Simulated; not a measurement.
# LuHg: a line through a two-coordinate scan

Program: an electronic-structure code. Level of theory: DFT PBE, scalar-relativistic, plane waves, PAW. These are calculated values, not measurements.

**1. The starting structure**

The structure is cubic, space group Pm-3m (No. 221). The conventional cell has a = 3.654 Å, b = 3.654 Å, c = 3.654 Å, α = 90.00°, β = 90.00°, γ = 90.00°. Lu (site symmetry m-3m) has 8 Hg at 3.16 Å as nearest neighbours. Hg (site symmetry m-3m) is surrounded by 8 Lu at 3.16 Å.

Coordinates:

```
Lu Hg
1.0
     3.65356    0.00000    0.00000
     0.00000    3.65356    0.00000
     0.00000    0.00000    3.65356
Lu Hg
1 1
Cartesian
  0.0000 0.0000 0.0000
  1.8268 1.8268 1.8268
```

This cell was relaxed beforehand with the same method: volume 24.38 Å³/atom, gap on the mesh none (metal).

**2. The scan**

The energy is mapped over two homogeneous strains (x along [1 0 0], y along [0 1 0], z along [0 0 1] of the conventional cell).

The axes are (1) engineering shear strain xy: 9 values from −30.0 %; (2) strain +e along x and -e along y: 9 values from −11.00 %.

Nothing else is relaxed (symmetry fixes all fractional coordinates). Energies count from the relaxed crystal. Points are written as (first, second).

**3. Grid point (−30.0 %, −11.00 %)**

The input, input.yaml:

```yaml
crystal:
  lattice:
    - [3.2516669301, -0.5480337523, 0.0]
    - [-0.5480337523, 4.0554497667, 0.0]
    - [0.0, 0.0, 3.6535583484]
  atoms:
    - { symbol: Lu, position: [0.0, 0.0, 0.0] }
    - { symbol: Hg, position: [0.5, 0.5, 0.5] }
basis:
  ecutwfc: 420
kpoints:
  mp_grid: { grid: [12, 12, 12] }
hamiltonian:
  xc: pbe
scf:
  occupations: { method: gaussian, width: 0.15 }
output:
  forces: true
  stress: true
  eigenvalues: true
```

On the command line:

```bash
dft run input.yaml --threads 2 --pin off --max-ram 5120MiB --backend cpu --events-out ev --progress --plain --runs-dir out
```

Q: Estimate wall time and peak memory on 2 threads of Intel Xeon Platinum 8259CL at 2.50GHz (Skylake/Cascade Lake), shared host.

About 17 s, with a peak of 0.78 GiB.
